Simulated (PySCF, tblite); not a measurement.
# C₃H₉Ga: changes of charge

Wanted: changes of charge for C₃H₉Ga (`[CH3][Ga]([CH3])[CH3]`).

Programs: tblite 0.8.0 and PySCF 2.14.0, with routines of our own; each step states its level. All values are computed. Atoms count from 0.

### Step 1. The system as given

13 atoms, charge 0, multiplicity 1; geometry from: start built from the parent or by distance geometry.

### Step 2. Geometry optimisation with GFN2-xTB

Job settings and geometry (Å):

```
{"job": {"kind": "relax", "xc": "GFN2-xTB", "basis": "xTB"}, "charge": 0, "multiplicity": 1}
C     -0.589900     1.584100     0.261100
Ga     0.104600    -0.422000     0.140800
C      2.063700    -0.366100     0.244300
C     -1.359600    -1.383400    -0.252100
H     -0.224900     2.188700    -0.584200
H     -0.259200     2.139000     1.164900
H     -1.705500     1.602200     0.163500
H      2.198000     0.531200    -0.422800
H      2.823100    -1.143700     0.096900
H      2.158100     0.000100     1.298500
H     -1.649000    -1.137000    -1.283500
H     -1.325700    -2.505300    -0.154300
H     -2.242500    -1.086900     0.412800
```

The run is started by

```sh
OMP_NUM_THREADS=1 python redox_run.py task.json out
```

This one command runs all jobs of the session in turn.

Standard output:

```text
step      E/eV     max force
  0    -329.75939    5.620
  1    -330.20525    1.481
  2    -330.29274    0.925
  3    -330.37226    0.682
  4    -330.41280    0.608
  5    -330.47070    0.808
  6    -330.51126    0.693
  7    -330.54533    0.428
  8    -330.57089    0.348
  9    -330.58831    0.324
 10    -330.60091    0.264
 11    -330.61041    0.209
 12    -330.61435    0.157
 13    -330.61669    0.152
 14    -330.62005    0.159
 15    -330.62545    0.251
 16    -330.63387    0.325
 17    -330.64504    0.386
 18    -330.65780    0.386
 19    -330.66861    0.240
 20    -330.67579    0.190
 21    -330.68175    0.179
 22    -330.68774    0.235
 23    -330.69405    0.253
 24    -330.70065    0.239
 25    -330.70739    0.273
 26    -330.71461    0.211
 27    -330.72172    0.193
 28    -330.72666    0.151
 29    -330.72892    0.132
 30    -330.72959    0.076
 31    -330.73037    0.077
 32    -330.73080    0.054
 33    -330.73129    0.051
 34    -330.73152    0.051
 35    -330.73208    0.059
 36    -330.73250    0.052
 37    -330.73282    0.041
 38    -330.73300    0.035
 39    -330.73314    0.025
 40    -330.73323    0.023
 41    -330.73329    0.022
 42    -330.73336    0.028
 43    -330.73349    0.034
 44    -330.73370    0.037
 45    -330.73398    0.044
 46    -330.73422    0.038
 47    -330.73437    0.030
 48    -330.73448    0.027
 49    -330.73458    0.020
 50    -330.73463    0.014
 51    -330.73465    0.008
```

Along the way: (not every step is listed)

| step | energy from step 0 (eV) | largest force (eV/Å) |
| --- | --- | --- |
| 0 | 0.0000 | 5.6198 |
| 1 | -0.4459 | 1.4809 |
| 2 | -0.5333 | 0.9250 |
| 3 | -0.6129 | 0.6818 |
| 4 | -0.6534 | 0.6083 |
| 5 | -0.7113 | 0.8085 |
| 6 | -0.7519 | 0.6926 |
| 7 | -0.7859 | 0.4284 |
| 8 | -0.8115 | 0.3475 |
| 11 | -0.8510 | 0.2090 |
| 14 | -0.8607 | 0.1588 |
| 17 | -0.8856 | 0.3861 |
| 20 | -0.9164 | 0.1897 |
| 23 | -0.9347 | 0.2527 |
| 26 | -0.9552 | 0.2114 |
| 29 | -0.9695 | 0.1324 |
| 32 | -0.9714 | 0.0540 |
| 35 | -0.9727 | 0.0592 |
| 38 | -0.9736 | 0.0347 |
| 41 | -0.9739 | 0.0217 |
| 44 | -0.9743 | 0.0365 |
| 46 | -0.9748 | 0.0377 |
| 47 | -0.9750 | 0.0299 |
| 48 | -0.9751 | 0.0266 |
| 49 | -0.9752 | 0.0195 |
| 50 | -0.9752 | 0.0139 |
| 51 | -0.9753 | 0.0081 |

Distances of close pairs at the start and the end, largest changes first:

```
  bond  before (Å)  after (Å)  change (Å)
Ga1–C3       1.795      2.047      +0.252
Ga1–C2       1.963      2.047      +0.084
C0–Ga1       2.126      2.047      -0.079
C3–H12       1.144      1.094      -0.051
C3–H11       1.127      1.093      -0.033
 C2–H7       1.126      1.094      -0.032
 C0–H6       1.120      1.093      -0.027
 C2–H9       1.120      1.094      -0.026
```

The next job starts from the end point, and lists it.

### Step 3. Harmonic vibrations with GFN2-xTB

Job settings and geometry (Å):

```
{"job": {"kind": "ir", "xc": "GFN2-xTB", "basis": "xTB"}, "charge": 0, "multiplicity": 1}
C     -0.681306     1.907290     0.257507
Ga    -0.005686    -0.017449     0.084017
C      1.999896    -0.380940     0.272071
C     -1.324356    -1.540390    -0.278827
H     -0.301204     2.530570    -0.557383
H     -0.340289     2.360966     1.192905
H     -1.773233     1.959597     0.235566
H      2.578230     0.278404    -0.381491
H      2.256183    -1.413783     0.021864
H      2.334384    -0.191988     1.296582
H     -1.711419    -1.486791    -1.300781
H     -0.855683    -2.519897    -0.150850
H     -2.184293    -1.484617     0.394772
```

Standard output:

```text
mode    cm-1     km/mol
  1     -39.4      0.01
  2     -20.0      0.02
  3      29.8      0.00
  4     118.2      2.88
  5     123.1      2.96
  6     125.6      0.51
  7     439.3      0.07
  8     509.6     68.56
  9     512.3     76.51
 10     545.4      4.04
 11     554.1      0.41
 12     557.9      0.23
 13     625.1    195.50
 14     648.8    167.56
 15     654.3    146.23
 16    1261.9      1.87
 17    1264.0      1.43
 18    1278.4      0.02
 19    1445.5      0.02
 20    1447.7      0.67
 21    1451.4      0.61
 22    1454.6      1.36
 23    1456.3      0.58
 24    1458.8      0.75
 25    2931.5      1.90
 26    2931.9      0.84
 27    2935.1      2.19
 28    2935.2    106.92
 29    2937.5      0.65
 30    2940.6      3.15
 31    2942.7      6.12
 32    2945.9     83.35
 33    2947.5     81.89
ZPE 265.988  H(298)-E 292.893  G(298)-E 177.416 kJ/mol  S 387.31 J/(mol K)
```

The strongest bands and the atoms that carry them (share of the mass-weighted mode):

```
cm⁻¹  km/mol                                 atoms
 510    68.6            C0 36 %, C2 24 %, Ga1 23 %
 512    76.5            C3 38 %, Ga1 24 %, C2 17 %
 625   195.5   H10 14 %, H9 14 %, H4 13 %, H7 11 %
 649   167.6  H11 31 %, H12 15 %, C3 13 %, H8 13 %
 654   146.2    H6 27 %, H8 18 %, C0 12 %, H5 11 %
2935   106.9            H10 24 %, H9 23 %, H4 22 %
2946    83.3            H6 48 %, H7 13 %, H12 10 %
2948    81.9                     H8 54 %, H11 25 %
```

### Step 4. Optimising the geometry at PBE0-D3(BJ)/ma-def2-SVP

Settings changed since step 3:

```diff
@@ -1,2 +1,2 @@
-{"job": {"kind": "ir", "xc": "GFN2-xTB", "basis": "xTB"}, "charge": 0, "multiplicity": 1}
+{"job": {"xc": "PBE0", "basis": "ma-def2-SVP", "d3": "d3bj", "grid": 1, "kind": "geom"}, "charge": 0, "multiplicity": 1}
 C     -0.681306     1.907290     0.257507
```

Standard output:

```text
step   0  E = -2043.86139659  max force = 0.019613
step   1  E = -2043.86368128  max force = 0.009508
step   2  E = -2043.86504149  max force = 0.004508
step   3  E = -2043.86577573  max force = 0.000907
step   4  E = -2043.86578193  max force = 0.000263
optimisation converged
```

Wall time 30 s (1 thread of Intel Xeon Platinum 8488C, shared host).

Along the way:

```csv
step,energy from step 0 (eV),largest force component (eV/Å)
0,0.0000,1.0085
1,-0.0622,0.4889
2,-0.0992,0.2318
3,-0.1192,0.0466
4,-0.1193,0.0135
```

Distances of close pairs at the start and the end, largest changes first:

| bond | before (Å) | after (Å) | change (Å) |
| --- | --- | --- | --- |
| Ga1–C3 | 2.047 | 1.974 | -0.073 |
| Ga1–C2 | 2.047 | 1.976 | -0.071 |
| C0–Ga1 | 2.047 | 1.976 | -0.071 |
| C3–H10 | 1.094 | 1.104 | +0.010 |
| C2–H9 | 1.094 | 1.103 | +0.009 |
| C0–H4 | 1.094 | 1.103 | +0.009 |
| C0–H5 | 1.094 | 1.103 | +0.009 |
| C2–H7 | 1.094 | 1.102 | +0.008 |

The final coordinates are the input of the step that follows.

```
                         at the end point                value
  point group (found at 0.08 Å tolerance)                   C1
rotational constants (GHz, main isotopes)  5.003, 4.821, 2.573
                        dipole moment (D)                 0.02
```

### Step 5. Harmonic vibrations (C₃H₉Ga): PBE0-D3(BJ)/ma-def2-SVP

Job settings and geometry (Å):

```
{"job": {"xc": "PBE0", "basis": "ma-def2-SVP", "d3": "d3bj", "grid": 2, "kind": "hessian"}, "charge": 0, "multiplicity": 1}
C     -1.287858     1.464777     0.115997
Ga     0.005026    -0.029731     0.087140
C      1.919653     0.379595     0.351321
C     -0.628814    -1.875314    -0.213172
H     -1.088400     2.153328    -0.722536
H     -1.173742     2.056747     1.039260
H     -2.333492     1.130841     0.043883
H      2.238649     1.203244    -0.307919
H      2.572232    -0.487386     0.170581
H      2.086968     0.721282     1.387043
H     -0.968424    -1.980406    -1.258042
H      0.149098    -2.631565    -0.031833
H     -1.498907    -2.101583     0.424180
```

Standard output:

```text
coarse grid: 45208 points
cycle   1  E = -2043.7785397885  dE = -5.961e-01  |g| = 6.565e-01  |ddm| = 3.365e+00
cycle   2  E = -2043.7427242175  dE =  3.582e-02  |g| = 8.003e-01  |ddm| = 1.187e+00
cycle   3  E = -2043.8656140317  dE = -1.229e-01  |g| = 3.480e-02  |ddm| = 6.480e-01
cycle   4  E = -2043.8657347956  dE = -1.208e-04  |g| = 1.503e-02  |ddm| = 3.525e-02
cycle   5  E = -2043.8657818452  dE = -4.705e-05  |g| = 5.531e-04  |ddm| = 1.441e-02
cycle   6  E = -2043.8657819216  dE = -7.634e-08  |g| = 1.635e-04  |ddm| = 1.132e-03
final grid: 95264 points
cycle   7  E = -2043.8657884726  dE = -1.815e-08  |g| = 1.582e-04  |ddm| = 1.850e-03
cycle   8  E = -2043.8657884727  dE = -1.760e-10  |g| = 1.885e-04  |ddm| = 3.900e-04
cycle   9  E = -2043.8657884779  dE = -5.149e-09  |g| = 1.989e-05  |ddm| = 1.697e-04
cycle  10  E = -2043.8657884780  dE = -8.640e-11  |g| = 1.951e-06  |ddm| = 2.181e-05
converged SCF energy = -2043.8657884780

mode    cm-1
  1     -30.9
  2     -19.6
  3      17.4
  4     149.0
  5     153.2
  6     154.8
  7     525.9
  8     574.6
  9     580.1
 10     590.9
 11     612.8
 12     645.2
 13     730.8
 14     756.8
 15     766.5
 16    1208.7
 17    1209.0
 18    1212.9
 19    1420.7
 20    1424.1
 21    1424.5
 22    1428.6
 23    1432.0
 24    1436.8
 25    3045.5
 26    3045.7
 27    3047.3
 28    3139.6
 29    3140.4
 30    3141.7
 31    3166.4
 32    3166.9
 33    3168.5
ZPE 278.537  H(298)-E 304.138  G(298)-E 190.689 kJ/mol  S 380.51 J/(mol K)
```

Run time: 4.6 min. Hardware: 1 thread of Intel Xeon Platinum 8488C, shared host; peak memory 1.9 GiB.

Zero-point energy 278.54 kJ/mol (xTB gave 265.99). The log holds an imaginary mode, so this geometry is no minimum and the value is not that of one.

### Step 6. Single point (C₃H₉Ga): wB97X-D3(BJ)/ma-def2-TZVP

Geometry: PBE0-D3(BJ)/ma-def2-SVP.

Settings changed since step 5:

```diff
@@ -1,2 +1,2 @@
-{"job": {"xc": "PBE0", "basis": "ma-def2-SVP", "d3": "d3bj", "grid": 2, "kind": "hessian"}, "charge": 0, "multiplicity": 1}
+{"job": {"kind": "sp", "xc": "wB97X", "basis": "ma-def2-TZVP", "d3": "d3bj", "grid": 2}, "charge": 0, "multiplicity": 1}
 C     -1.287858     1.464777     0.115997
```

Standard output:

```text
coarse grid: 45208 points
cycle   1  E = -2044.6262538878  dE = -5.059e-01  |g| = 6.905e-01  |ddm| = 2.360e+00
cycle   2  E = -2044.6355317924  dE = -9.278e-03  |g| = 7.510e-01  |ddm| = 8.274e-01
cycle   3  E = -2044.6829892429  dE = -4.746e-02  |g| = 4.783e-02  |ddm| = 4.113e-01
cycle   4  E = -2044.6834807067  dE = -4.915e-04  |g| = 2.073e-02  |ddm| = 5.526e-02
cycle   5  E = -2044.6836092209  dE = -1.285e-04  |g| = 1.979e-03  |ddm| = 2.503e-02
cycle   6  E = -2044.6836117384  dE = -2.517e-06  |g| = 3.840e-04  |ddm| = 5.421e-03
final grid: 95264 points
cycle   7  E = -2044.6835998249  dE = -5.492e-08  |g| = 3.944e-04  |ddm| = 1.008e-03
cycle   8  E = -2044.6835998265  dE = -1.602e-09  |g| = 4.714e-04  |ddm| = 5.048e-04
cycle   9  E = -2044.6835998426  dE = -1.618e-08  |g| = 2.011e-05  |ddm| = 2.488e-04
cycle  10  E = -2044.6835998430  dE = -3.715e-10  |g| = 9.746e-06  |ddm| = 5.990e-05
converged SCF energy = -2044.6835998430
```

Wall time 17 s (1 thread of Intel Xeon Platinum 8488C, shared host); peak memory 0.81 GiB.

Orbitals, density, ELF and potential are computed afterwards from the orbital file.

Frontier orbitals at wB97X/ma-def2-TZVP, with the share of their density that lies nearest to each atom:

| orbital | energy (eV) | lies on |
| --- | --- | --- |
| HOMO | -9.84 | C0 34 %; Ga1 18 %; C2 11 % |
| LUMO | 0.75 | 6 H atoms about 12 % each; H6, H8, H11 about 8 % each |

ELF in a plane through or near 7 of the atoms.

Ten even steps from '0' (0.00) to '9' (1.00):
```
0000000000000000000000000000
0000000000000000000000000000
0000000000000000000000000000
0000000000001479840000000000
0000000001234899992000000000
0000000013654899981000000000
0000000023628288720000000000
0000000001466885200000000000
0000000000265212221233100000
0000000000212663275566310000
0000000123522753282166310000
0000013455685112671455200000
0000014562767421369998300000
0000002356898310079999500000
0000001147999710049999300000
0000000048999720002331000000
0000000003787200000000000000
0000000000000000000000000000
0000000000000000000000000000
0000000000000000000000000000
```
The map spans 10.2 Å across and 10.3 Å up, centred on the molecule. Atoms in the plane (x, y in Å): C0 (-0.5, 1.9), Ga1 (0.0, 0.0), C2 (-1.4, -1.4), C3 (1.9, -0.5), H6 (0.4, 2.6), H8 (-1.0, -2.4), H11 (2.1, -1.6).

log10 of the density (e/Å³) in the same plane.

Values, 10 rows by 14 columns:
```
-4.0 -4.0 -4.0 -4.0 -4.0 -4.0 -4.0 -4.0 -4.0 -4.0 -4.0 -4.0 -4.0 -4.0
-4.0 -4.0 -4.0 -3.8 -3.2 -2.7 -2.5 -2.4 -2.6 -3.4 -4.0 -4.0 -4.0 -4.0
-4.0 -4.0 -4.0 -2.8 -1.8 -1.1 -0.7 -0.3 -0.9 -2.3 -3.5 -4.0 -4.0 -4.0
-4.0 -4.0 -3.8 -2.5 -1.3 -0.2  1.7  0.1 -0.8 -2.1 -2.9 -3.3 -3.8 -4.0
-4.0 -4.0 -3.8 -2.8 -1.9 -0.9 -0.2 -0.1 -0.7 -1.0 -1.1 -1.7 -2.6 -3.5
-4.0 -3.8 -2.8 -1.7 -1.1 -0.6  0.4  1.8 -0.1  0.4  0.1 -0.9 -2.1 -3.2
-4.0 -3.4 -2.3 -0.9  0.1  2.2 -0.2 -0.9 -0.9  0.0 -0.1 -1.3 -2.4 -3.4
-4.0 -3.7 -2.7 -1.6 -0.8  0.1 -0.3 -1.6 -2.0 -1.3 -1.3 -2.1 -3.0 -4.0
-4.0 -4.0 -3.8 -2.9 -2.3 -1.8 -1.9 -2.6 -3.4 -3.2 -3.3 -3.7 -4.0 -4.0
-4.0 -4.0 -4.0 -4.0 -3.8 -3.5 -3.6 -4.0 -4.0 -4.0 -4.0 -4.0 -4.0 -4.0
```
The map spans 10.2 Å across and 10.3 Å up, centred on the molecule. Atoms in the plane (x, y in Å): C0 (-0.5, 1.9), Ga1 (0.0, 0.0), C2 (-1.4, -1.4), C3 (1.9, -0.5), H6 (0.4, 2.6), H8 (-1.0, -2.4), H11 (2.1, -1.6).

On the surface of density 0.002 e/bohr³ the electrostatic potential runs from -0.48 to 2.38 V.

### Step 7. Single point (C₃H₉Ga+ (doublet)): wB97X-D3(BJ)/ma-def2-TZVP

Geometry: PBE0-D3(BJ)/ma-def2-SVP, that of another charge or spin state.

Settings changed since step 6:

```diff
@@ -1,2 +1,2 @@
-{"job": {"kind": "sp", "xc": "wB97X", "basis": "ma-def2-TZVP", "d3": "d3bj", "grid": 2}, "charge": 0, "multiplicity": 1}
+{"job": {"kind": "sp", "xc": "wB97X", "basis": "ma-def2-TZVP", "d3": "d3bj", "grid": 2}, "charge": 1, "multiplicity": 2}
 C     -1.287858     1.464777     0.115997
```

Standard output:

```text
final grid: 95264 points
cycle   1  E = -2044.3110282793  dE = -2.796e-02  |g| = 1.892e-01  |ddm| = 3.622e-01
cycle   2  E = -2044.3185090759  dE = -7.481e-03  |g| = 1.589e-01  |ddm| = 2.057e-01
cycle   3  E = -2044.3269458445  dE = -8.437e-03  |g| = 2.522e-02  |ddm| = 9.684e-02
cycle   4  E = -2044.3271457108  dE = -1.999e-04  |g| = 7.075e-03  |ddm| = 1.722e-02
cycle   5  E = -2044.3272331457  dE = -8.743e-05  |g| = 3.484e-03  |ddm| = 1.627e-02
cycle   6  E = -2044.3272503132  dE = -1.717e-05  |g| = 1.211e-03  |ddm| = 6.133e-03
cycle   7  E = -2044.3272551808  dE = -4.868e-06  |g| = 6.518e-04  |ddm| = 3.539e-03
cycle   8  E = -2044.3272563667  dE = -1.186e-06  |g| = 2.388e-04  |ddm| = 1.944e-03
cycle   9  E = -2044.3272566365  dE = -2.698e-07  |g| = 1.065e-04  |ddm| = 1.003e-03
cycle  10  E = -2044.3272567351  dE = -9.870e-08  |g| = 1.186e-04  |ddm| = 4.860e-04
cycle  11  E = -2044.3272567623  dE = -2.717e-08  |g| = 1.065e-04  |ddm| = 1.271e-04
cycle  12  E = -2044.3272568406  dE = -7.832e-08  |g| = 1.087e-04  |ddm| = 3.735e-04
cycle  13  E = -2044.3272568802  dE = -3.955e-08  |g| = 1.090e-04  |ddm| = 1.876e-04
cycle  14  E = -2044.3272565558  dE =  3.243e-07  |g| = 1.069e-04  |ddm| = 1.556e-03
cycle  15  E = -2044.3272556529  dE =  9.029e-07  |g| = 9.916e-05  |ddm| = 4.570e-03
cycle  16  E = -2044.3272524346  dE =  3.218e-06  |g| = 1.977e-04  |ddm| = 2.112e-02
cycle  17  E = -2044.3272524717  dE = -3.701e-08  |g| = 2.060e-04  |ddm| = 3.486e-04
cycle  18  E = -2044.3272513812  dE =  1.090e-06  |g| = 3.024e-04  |ddm| = 1.143e-02
cycle  19  E = -2044.3272511026  dE =  2.786e-07  |g| = 3.357e-04  |ddm| = 4.190e-03
cycle  20  E = -2044.3272514480  dE = -3.454e-07  |g| = 1.392e-04  |ddm| = 4.404e-03
cycle  21  E = -2044.3272507262  dE =  7.217e-07  |g| = 3.337e-04  |ddm| = 1.593e-02
cycle  22  E = -2044.3272507290  dE = -2.769e-09  |g| = 2.943e-04  |ddm| = 2.283e-03
cycle  23  E = -2044.3272507904  dE = -6.142e-08  |g| = 2.962e-05  |ddm| = 3.834e-04
cycle  24  E = -2044.3272507956  dE = -5.190e-09  |g| = 2.133e-05  |ddm| = 1.103e-03
converged SCF energy = -2044.3272507956
```

Run time: 45 s. Hardware: 1 thread of Intel Xeon Platinum 8488C, shared host; peak memory 0.82 GiB.

### Step 8. Relaxing the molecule with GFN2-xTB

This step treats C3H9Ga+ (doublet).

Job settings and geometry (Å):

```
{"job": {"kind": "relax", "xc": "GFN2-xTB", "basis": "xTB"}, "charge": 1, "multiplicity": 2}
C     -1.271600     1.458700     0.110700
Ga    -0.005700    -0.021100     0.064100
C      1.937100     0.372000     0.354500
C     -0.631300    -1.860700    -0.233800
H     -1.091600     2.149500    -0.711200
H     -1.184700     2.055000     1.030500
H     -2.333100     1.136700     0.032900
H      2.250100     1.212300    -0.302900
H      2.581200    -0.494200     0.169400
H      2.077600     0.718600     1.392300
H     -0.975300    -1.984400    -1.264900
H      0.140600    -2.638300    -0.032000
H     -1.510100    -2.099200     0.440800
```

Standard output:

```text
step      E/eV     max force
  0    -317.51572    2.369
  1    -317.67156    1.177
  2    -317.74364    0.478
  3    -317.76863    0.392
  4    -317.78444    0.216
  5    -317.78866    0.173
  6    -317.79419    0.188
  7    -317.80132    0.245
  8    -317.81063    0.262
  9    -317.81728    0.180
 10    -317.81935    0.061
 11    -317.81965    0.046
 12    -317.81986    0.033
 13    -317.82009    0.029
 14    -317.82020    0.015
 15    -317.82024    0.012
 16    -317.82026    0.013
 17    -317.82029    0.016
 18    -317.82036    0.023
 19    -317.82043    0.024
 20    -317.82050    0.029
 21    -317.82055    0.032
 22    -317.82062    0.031
 23    -317.82076    0.031
 24    -317.82099    0.040
 25    -317.82130    0.044
 26    -317.82156    0.052
 27    -317.82177    0.052
 28    -317.82208    0.053
 29    -317.82272    0.102
 30    -317.82393    0.179
 31    -317.82565    0.270
 32    -317.82901    0.334
 33    -317.83780    0.308
 34    -317.83091    0.704
 35    -317.84714    0.188
 36    -317.85131    0.136
 37    -317.85616    0.053
 38    -317.85657    0.053
 39    -317.85702    0.045
 40    -317.85745    0.046
 41    -317.85791    0.048
 42    -317.85830    0.042
 43    -317.85862    0.052
 44    -317.85904    0.069
 45    -317.85975    0.085
 46    -317.86080    0.094
 47    -317.86184    0.084
 48    -317.86250    0.061
 49    -317.86293    0.061
 50    -317.86343    0.059
 51    -317.86410    0.053
 52    -317.86475    0.056
 53    -317.86520    0.047
 54    -317.86556    0.057
 55    -317.86606    0.063
 56    -317.86681    0.072
 57    -317.86761    0.073
 58    -317.86805    0.043
 59    -317.86822    0.027
 60    -317.86835    0.032
 61    -317.86854    0.039
 62    -317.86887    0.052
 63    -317.86934    0.060
 64    -317.86986    0.055
 65    -317.87040    0.052
 66    -317.87105    0.061
 67    -317.87190    0.067
 68    -317.87275    0.065
 69    -317.87325    0.040
 70    -317.87350    0.028
 71    -317.87362    0.026
 72    -317.87372    0.039
 73    -317.87392    0.047
 74    -317.87419    0.052
 75    -317.87443    0.027
 76    -317.87454    0.025
 77    -317.87459    0.017
 78    -317.87461    0.010
 79    -317.87463    0.007
```

Relaxation path: (not every step is listed)

```csv
step,energy from step 0 (eV),largest force (eV/Å)
0,0.0000,2.3690
1,-0.1558,1.1768
2,-0.2279,0.4782
3,-0.2529,0.3916
4,-0.2687,0.2162
5,-0.2729,0.1734
6,-0.2785,0.1881
7,-0.2856,0.2447
8,-0.2949,0.2616
14,-0.3045,0.0154
20,-0.3048,0.0292
26,-0.3058,0.0522
32,-0.3133,0.3335
38,-0.3408,0.0531
44,-0.3433,0.0689
50,-0.3477,0.0593
56,-0.3511,0.0721
62,-0.3532,0.0519
68,-0.3570,0.0654
74,-0.3585,0.0520
75,-0.3587,0.0269
76,-0.3588,0.0250
77,-0.3589,0.0170
78,-0.3589,0.0100
79,-0.3589,0.0067
```

Distances of close pairs at the start and the end, largest changes first:

```
  bond  before (Å)  after (Å)  change (Å)
C0–Ga1       1.948      2.156      +0.208
Ga1–C2       2.003      2.156      +0.152
Ga1–C3       1.966      2.031      +0.065
C3–H12       1.133      1.095      -0.039
 C2–H7       1.112      1.089      -0.022
 C0–H6       1.112      1.090      -0.022
C3–H11       1.114      1.095      -0.019
 C2–H9       1.103      1.090      -0.013
```

The next job starts from the end point, and lists it.

[end of part 1 of 3]
